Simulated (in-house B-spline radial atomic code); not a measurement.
**Cf²⁺: excited configurations**

Wanted: excitation energies of Cf²⁺ as differences of total energies (ΔSCF).

Method: scalar-relativistic (spin-free one-electron X2C) wB97X, spin-polarised, spherical density, exact exchange averaged over the configuration, Fermi nucleus, basis-set limit. Code: in-house B-spline radial atomic code version 1.

## (1) What is computed

```
element       : californium (Z = 98)
charge        : +2
electrons     : 96
configuration : [Rn] 5f10
Hamiltonian   : scalar-relativistic (X2C)
nucleus       : Fermi, rms radius 5.843 fm
```

The outer shells:

[Rn] 5f10
```
[Rn] core
5f [↑↓][↑↓][↑↓][↑ ][↑ ][↑ ][↑ ]
```

Where spins are not typed, each open shell is filled with up spins first.

Settings of the run:

```ini
Z = 98
electrons = 96.0
configuration = [Rn] 5f10
hamiltonian = x2c
method = wb97x
spin_polarised = True
nucleus = fermi
rms_radius = 5.843482606682491
mass_number = 251
atomic_mass = 251.079587171
speed_of_light = 137.035999084
exact_exchange = averaged over the configuration
```

The reference is known from an earlier run: -32957.607192 hartree in all. Up to eight levels, counted from the top:

| orbital | occupation | energy (eV) | <r> (bohr) |
| --- | --- | --- | --- |
| 5d up | 5 | -148.13 | 0.7768 |
| 5d down | 5 | -145.01 | 0.7743 |
| 6s up | 1 | -76.537 | 1.310 |
| 6s down | 1 | -74.002 | 1.321 |
| 6p up | 3 | -43.525 | 1.625 |
| 6p down | 3 | -41.819 | 1.652 |
| 5f up | 7 | -23.593 | 1.162 |
| 5f down | 3 | -21.070 | 1.193 |

## (2) [Xe] 4f13 5d10 5f10 6s2 6p6 7f1

The settings differ from step 1 so:

```diff
@@ -2,3 +2,3 @@
 electrons = 96.0
-configuration = [Rn] 5f10
+configuration = [Xe] 4f13 5d10 5f10 6s2 6p6 7f1
 hamiltonian = x2c
```

On the command line:

```console
> python run_scf.py task.json out
```

task.json lists these runs, among others, and the program works through them in turn.

Main fields of the result record, rounded:

```text
{
  "status": "converged",
  "iterations": 52,
  "energy [hartree]": {"total": -32937.7268376, "kinetic": 41887.4427135, "nuclear": -86360.4785842, "coulomb": 12082.6143921, "exact_exchange": -97.1724748998, "xc": -450.132884104},
  "orbitals [hartree, bohr; first row names the columns]": [
    ["name", "occ", "eps", "<r>"],
    ["1s up", 1.0, -4962.7176, 0.011413],
    ["1s down", 1.0, -4962.7175, 0.011413],
    ["2s up", 1.0, -953.50147, 0.050882],
    ["2s down", 1.0, -953.49818, 0.050881],
    ["2p up", 3.0, -781.82375, 0.048401],
    ["2p down", 3.0, -781.82052, 0.0484],
    ["3s up", 1.0, -247.84306, 0.13355],
    ["3s down", 1.0, -247.76529, 0.13352],
    ["3p up", 3.0, -200.58745, 0.13862],
    ["3p down", 3.0, -200.50117, 0.13859],
    ["3d up", 5.0, -160.08231, 0.12774],
    ["3d down", 5.0, -160.00632, 0.1277],
    ["4s up", 1.0, -67.118426, 0.28804],
    ["4s down", 1.0, -67.021629, 0.28809],
    ["4p up", 3.0, -51.520716, 0.311],
    ["4p down", 3.0, -51.429314, 0.31106],
    ["4d up", 5.0, -36.213636, 0.32291],
    ["4d down", 5.0, -36.114563, 0.323],
    ["5s up", 1.0, -16.355627, 0.58676],
    ["5s down", 1.0, -16.260971, 0.58623],
    ["5p up", 3.0, -11.297738, 0.65894],
    ["5p down", 3.0, -11.189963, 0.65798],
    ["4f up", 7.0, -21.112833, 0.31284],
    ["4f down", 6.0, -21.005462, 0.31305],
    ["5d up", 5.0, -6.0709887, 0.7643],
    ["5d down", 5.0, -5.9364263, 0.76287],
    ["5f up", 7.0, -1.3615514, 1.0742],
    ["5f down", 3.0, -1.25593, 1.0945],
    ["6s up", 1.0, -3.2443435, 1.2829],
    ["6s down", 1.0, -3.1484828, 1.2953],
    ["6p up", 3.0, -1.9754409, 1.567],
    ["6p down", 3.0, -1.9124225, 1.5909],
    ["7f up", 1.0, -0.18079643, 10.6]
  ],
  "sum_r [bohr^k]": {"-1": 935.5582, "1": 58.74552, "2": 176.2828},
  "energy_minus_base [hartree]": 19.8803548
}
```

Run time: 22 s. Hardware: 1 thread, shared host.

energy_minus_base is the energy less that of the reference run.

## (3) [Rn] 5f9 6d1

The settings differ from step 2 so:

```diff
@@ -2,3 +2,3 @@
 electrons = 96.0
-configuration = [Xe] 4f13 5d10 5f10 6s2 6p6 7f1
+configuration = [Rn] 5f9 6d1
 hamiltonian = x2c
```

Results of the run:

```text
{
  "status": "converged",
  "iterations": 12,
  "energy [hartree]": {"total": -32957.4573636, "kinetic": 41903.9385388, "nuclear": -86481.8523138, "coulomb": 12169.9016015, "exact_exchange": -97.9155685879, "xc": -451.529621445},
  "orbitals [hartree, bohr; first row names the columns]": [
    ["name", "occ", "eps", "<r>"],
    ["1s up", 1.0, -4961.4574, 0.011413],
    ["1s down", 1.0, -4961.4573, 0.011413],
    ["2s up", 1.0, -952.17236, 0.05088],
    ["2s down", 1.0, -952.17073, 0.05088],
    ["2p up", 3.0, -780.49874, 0.048398],
    ["2p down", 3.0, -780.49716, 0.048398],
    ["3s up", 1.0, -246.42113, 0.13355],
    ["3s down", 1.0, -246.39287, 0.13354],
    ["3p up", 3.0, -199.16772, 0.13862],
    ["3p down", 3.0, -199.13695, 0.13862],
    ["3d up", 5.0, -158.66592, 0.12774],
    ["3d down", 5.0, -158.63864, 0.12773],
    ["4s up", 1.0, -65.931185, 0.28872],
    ["4s down", 1.0, -65.913338, 0.28874],
    ["4p up", 3.0, -50.395184, 0.31206],
    ["4p down", 3.0, -50.379653, 0.31205],
    ["4d up", 5.0, -35.118719, 0.32459],
    ["4d down", 5.0, -35.100537, 0.32453],
    ["5s up", 1.0, -15.785546, 0.59147],
    ["5s down", 1.0, -15.699842, 0.59032],
    ["5p up", 3.0, -10.804804, 0.66532],
    ["5p down", 3.0, -10.694383, 0.6635],
    ["4f up", 7.0, -19.969665, 0.31576],
    ["4f down", 7.0, -19.937095, 0.31577],
    ["5d up", 5.0, -5.6511223, 0.77489],
    ["5d down", 5.0, -5.5008171, 0.77183],
    ["6s up", 1.0, -2.9643355, 1.2968],
    ["6s down", 1.0, -2.8372796, 1.3089],
    ["6p up", 3.0, -1.7239704, 1.5982],
    ["6p down", 3.0, -1.6263595, 1.6266],
    ["5f up", 7.0, -1.0398983, 1.1231],
    ["5f down", 2.0, -0.91367412, 1.1474],
    ["6d up", 1.0, -0.66620798, 2.4888]
  ],
  "sum_r [bohr^k]": {"-1": 936.7919, "1": 50.73479, "2": 57.05021},
  "energy_minus_base [hartree]": 0.149828826
}
```

Run time: 5.2 s. Hardware: 1 thread, shared host.

## (4) Run with [Xe] 4f13 5d10 5f10 6s2 6p6 7p1

The settings differ from step 3 so:

```diff
@@ -2,3 +2,3 @@
 electrons = 96.0
-configuration = [Rn] 5f9 6d1
+configuration = [Xe] 4f13 5d10 5f10 6s2 6p6 7p1
 hamiltonian = x2c
```

Results of the run:

```text
{
  "status": "converged",
  "iterations": 23,
  "energy [hartree]": {"total": -32938.0669948, "kinetic": 41887.83204, "nuclear": -86374.7688946, "coulomb": 12096.2006411, "exact_exchange": -97.1737809241, "xc": -450.157000282},
  "orbitals [hartree, bohr; first row names the columns]": [
    ["name", "occ", "eps", "<r>"],
    ["1s up", 1.0, -4962.5722, 0.011413],
    ["1s down", 1.0, -4962.5718, 0.011413],
    ["2s up", 1.0, -953.35734, 0.050882],
    ["2s down", 1.0, -953.3539, 0.050881],
    ["2p up", 3.0, -781.6796, 0.048401],
    ["2p down", 3.0, -781.67613, 0.0484],
    ["3s up", 1.0, -247.70004, 0.13355],
    ["3s down", 1.0, -247.62216, 0.13352],
    ["3p up", 3.0, -200.44445, 0.13862],
    ["3p down", 3.0, -200.35803, 0.13859],
    ["3d up", 5.0, -159.93925, 0.12774],
    ["3d down", 5.0, -159.86317, 0.1277],
    ["4s up", 1.0, -66.975644, 0.28804],
    ["4s down", 1.0, -66.87859, 0.28809],
    ["4p up", 3.0, -51.377959, 0.311],
    ["4p down", 3.0, -51.286276, 0.31106],
    ["4d up", 5.0, -36.070849, 0.32291],
    ["4d down", 5.0, -35.971554, 0.323],
    ["5s up", 1.0, -16.213306, 0.58675],
    ["5s down", 1.0, -16.118201, 0.58623],
    ["5p up", 3.0, -11.155305, 0.65894],
    ["5p down", 3.0, -11.047194, 0.65798],
    ["4f up", 7.0, -20.970068, 0.31284],
    ["4f down", 6.0, -20.862543, 0.31305],
    ["5d up", 5.0, -5.9284531, 0.76434],
    ["5d down", 5.0, -5.7935183, 0.76284],
    ["5f up", 7.0, -1.2197468, 1.0769],
    ["5f down", 3.0, -1.1134313, 1.0974],
    ["6s up", 1.0, -3.1036562, 1.283],
    ["6s down", 1.0, -3.0053713, 1.2962],
    ["6p up", 3.0, -1.83611, 1.5719],
    ["6p down", 3.0, -1.7719313, 1.5965],
    ["7p up", 1.0, -0.52373961, 4.1346]
  ],
  "sum_r [bohr^k]": {"-1": 935.704, "1": 52.33965, "2": 67.96691},
  "energy_minus_base [hartree]": 19.5401976
}
```

It took 9.9 s on 1 thread, shared host.

## (5) [Xe] 4f14 5d9 5f11 6s2 6p6

The settings differ from step 4 so:

```diff
@@ -2,3 +2,3 @@
 electrons = 96.0
-configuration = [Xe] 4f13 5d10 5f10 6s2 6p6 7p1
+configuration = [Xe] 4f14 5d9 5f11 6s2 6p6
 hamiltonian = x2c
```

Results of the run:

```text
{
  "status": "converged",
  "iterations": 11,
  "energy [hartree]": {"total": -32953.0696182, "kinetic": 41898.9951343, "nuclear": -86479.8536628, "coulomb": 12177.0191561, "exact_exchange": -97.6982384995, "xc": -451.532007384},
  "orbitals [hartree, bohr; first row names the columns]": [
    ["name", "occ", "eps", "<r>"],
    ["1s up", 1.0, -4961.4792, 0.011413],
    ["1s down", 1.0, -4961.479, 0.011413],
    ["2s up", 1.0, -952.17968, 0.050879],
    ["2s down", 1.0, -952.16839, 0.050878],
    ["2p up", 3.0, -780.50782, 0.048397],
    ["2p down", 3.0, -780.49727, 0.048396],
    ["3s up", 1.0, -246.35996, 0.13354],
    ["3s down", 1.0, -246.33779, 0.13354],
    ["3p up", 3.0, -199.10579, 0.13862],
    ["3p down", 3.0, -199.08156, 0.13861],
    ["3d up", 5.0, -158.61137, 0.12773],
    ["3d down", 5.0, -158.58568, 0.12772],
    ["4s up", 1.0, -65.863264, 0.28871],
    ["4s down", 1.0, -65.842078, 0.28873],
    ["4p up", 3.0, -50.326642, 0.31203],
    ["4p down", 3.0, -50.307562, 0.31202],
    ["4d up", 5.0, -35.049806, 0.32453],
    ["4d down", 5.0, -35.026287, 0.32454],
    ["5s up", 1.0, -15.684804, 0.59089],
    ["5s down", 1.0, -15.586386, 0.58995],
    ["5p up", 3.0, -10.693199, 0.66439],
    ["5p down", 3.0, -10.570745, 0.66324],
    ["4f up", 7.0, -19.894235, 0.3157],
    ["4f down", 7.0, -19.863504, 0.31564],
    ["5d up", 5.0, -5.5268641, 0.7734],
    ["5d down", 4.0, -5.395402, 0.77241],
    ["5f up", 7.0, -0.90792572, 1.1368],
    ["5f down", 4.0, -0.80657834, 1.1742],
    ["6s up", 1.0, -2.8281891, 1.3035],
    ["6s down", 1.0, -2.7469044, 1.3161],
    ["6p up", 3.0, -1.6033527, 1.6182],
    ["6p down", 3.0, -1.5533313, 1.6419]
  ],
  "sum_r [bohr^k]": {"-1": 936.772, "1": 50.07954, "2": 53.63073},
  "energy_minus_base [hartree]": 4.53757416
}
```

It took 4.6 s on 1 thread, shared host.

## (6) Configuration [Xe] 4f13 5d10 5f11 6s2 6p6

The settings differ from step 5 so:

```diff
@@ -2,3 +2,3 @@
 electrons = 96.0
-configuration = [Xe] 4f14 5d9 5f11 6s2 6p6
+configuration = [Xe] 4f13 5d10 5f11 6s2 6p6
 hamiltonian = x2c
```

Results of the run:

```text
{
  "status": "converged",
  "iterations": 11,
  "energy [hartree]": {"total": -32938.4532196, "kinetic": 41887.603659, "nuclear": -86405.8115024, "coulomb": 12127.64008, "exact_exchange": -97.3699044656, "xc": -450.515551725},
  "orbitals [hartree, bohr; first row names the columns]": [
    ["name", "occ", "eps", "<r>"],
    ["1s up", 1.0, -4962.2513, 0.011413],
    ["1s down", 1.0, -4962.2513, 0.011413],
    ["2s up", 1.0, -953.02414, 0.050881],
    ["2s down", 1.0, -953.0211, 0.050881],
    ["2p up", 3.0, -781.34699, 0.0484],
    ["2p down", 3.0, -781.344, 0.0484],
    ["3s up", 1.0, -247.35191, 0.13355],
    ["3s down", 1.0, -247.28119, 0.13352],
    ["3p up", 3.0, -200.09605, 0.13862],
    ["3p down", 3.0, -200.01743, 0.13859],
    ["3d up", 5.0, -159.59176, 0.12774],
    ["3d down", 5.0, -159.52249, 0.1277],
    ["4s up", 1.0, -66.629879, 0.28804],
    ["4s down", 1.0, -66.537336, 0.28809],
    ["4p up", 3.0, -51.032794, 0.311],
    ["4p down", 3.0, -50.94515, 0.31107],
    ["4d up", 5.0, -35.725529, 0.32291],
    ["4d down", 5.0, -35.630872, 0.32301],
    ["5s up", 1.0, -15.86198, 0.58685],
    ["5s down", 1.0, -15.787982, 0.58657],
    ["5p up", 3.0, -10.805671, 0.6593],
    ["5p down", 3.0, -10.724023, 0.65872],
    ["4f up", 7.0, -20.622163, 0.31285],
    ["4f down", 6.0, -20.522787, 0.31302],
    ["5d up", 5.0, -5.5845952, 0.76599],
    ["5d down", 5.0, -5.4844847, 0.76504],
    ["5f up", 7.0, -0.91154046, 1.1205],
    ["5f down", 4.0, -0.83445981, 1.1446],
    ["6s up", 1.0, -2.8194459, 1.3008],
    ["6s down", 1.0, -2.7480422, 1.3107],
    ["6p up", 3.0, -1.5960529, 1.6168],
    ["6p down", 3.0, -1.5494552, 1.6379]
  ],
  "sum_r [bohr^k]": {"-1": 936.0201, "1": 50.11115, "2": 53.24285},
  "energy_minus_base [hartree]": 19.1539729
}
```

Wall time 4.6 s (1 thread, shared host).

## (7) [Rn] 5f9 7f1

The settings differ from step 6 so:

```diff
@@ -2,3 +2,3 @@
 electrons = 96.0
-configuration = [Xe] 4f13 5d10 5f11 6s2 6p6
+configuration = [Rn] 5f9 7f1
 hamiltonian = x2c
```

Results of the run:

```text
{
  "status": "converged",
  "iterations": 65,
  "energy [hartree]": {"total": -32956.9458505, "kinetic": 41903.5159126, "nuclear": -86455.9547463, "coulomb": 12144.7803391, "exact_exchange": -97.8891025148, "xc": -451.398253369},
  "orbitals [hartree, bohr; first row names the columns]": [
    ["name", "occ", "eps", "<r>"],
    ["1s up", 1.0, -4961.7224, 0.011413],
    ["1s down", 1.0, -4961.7223, 0.011413],
    ["2s up", 1.0, -952.4379, 0.05088],
    ["2s down", 1.0, -952.43703, 0.050879],
    ["2p up", 3.0, -780.76438, 0.048398],
    ["2p down", 3.0, -780.76349, 0.048398],
    ["3s up", 1.0, -246.68422, 0.13355],
    ["3s down", 1.0, -246.65585, 0.13354],
    ["3p up", 3.0, -199.43079, 0.13862],
    ["3p down", 3.0, -199.39992, 0.13862],
    ["3d up", 5.0, -158.92912, 0.12774],
    ["3d down", 5.0, -158.90209, 0.12773],
    ["4s up", 1.0, -66.193843, 0.28872],
    ["4s down", 1.0, -66.176403, 0.28874],
    ["4p up", 3.0, -50.657881, 0.31206],
    ["4p down", 3.0, -50.642759, 0.31205],
    ["4d up", 5.0, -35.38128, 0.32459],
    ["4d down", 5.0, -35.363694, 0.32453],
    ["5s up", 1.0, -16.047867, 0.59151],
    ["5s down", 1.0, -15.963142, 0.59033],
    ["5p up", 3.0, -11.067911, 0.66544],
    ["5p down", 3.0, -10.957891, 0.66355],
    ["4f up", 7.0, -20.232218, 0.31576],
    ["4f down", 7.0, -20.199906, 0.31578],
    ["5d up", 5.0, -5.9158841, 0.77512],
    ["5d down", 5.0, -5.7653553, 0.77211],
    ["6s up", 1.0, -3.2276812, 1.2921],
    ["6s down", 1.0, -3.1088513, 1.3066],
    ["6p up", 3.0, -1.9709417, 1.5767],
    ["6p down", 3.0, -1.8909613, 1.6062],
    ["5f up", 7.0, -1.3022441, 1.1097],
    ["5f down", 2.0, -1.1796995, 1.1346],
    ["7f up", 1.0, -0.18038455, 10.62]
  ],
  "sum_r [bohr^k]": {"-1": 936.5277, "1": 58.61619, "2": 176.926},
  "energy_minus_base [hartree]": 0.661341874
}
```

Run time: 28 s. Hardware: 1 thread, shared host.

## (8) Energies above the reference

| net move | configuration | 2|M_S|+1 | energy above the reference (eV) | largest <r> (bohr) |
| --- | --- | --- | --- | --- |
| 5f → 6d | [Rn] 5f9 6d1 | 7 | 4.077 | 2.49 |
| 5f → 7f | [Rn] 5f9 7f1 | 7 | 17.996 | 10.6 |
| 5d → 5f | [Xe] 4f14 5d9 5f11 6s2 6p6 | 5 | 123.47 | 1.64 |
| 4f → 5f | [Xe] 4f13 5d10 5f11 6s2 6p6 | 5 | 521.21 | 1.64 |
| 4f → 7p | [Xe] 4f13 5d10 5f10 6s2 6p6 7p1 | 7 | 531.72 | 4.13 |
| 4f → 7f | [Xe] 4f13 5d10 5f10 6s2 6p6 7f1 | 7 | 540.97 | 10.6 |

What this shows: The energies run from 4.077 eV (5f → 6d) to 540.97 eV (4f → 7f). 4 of them lie more than 60 % above minus the reference's highest level (21.070 eV), in the range where a state can decay by emitting an electron. Two partly filled shells share a symmetry and can mix in the average, which may lower the energy, for: 4f → 5f; 4f → 7p; 4f → 7f. The reference has 2|M_S|+1 = 5; 4 of the configurations differ from it in spin. These are spherical averages at the typed spins, not spectroscopic levels.
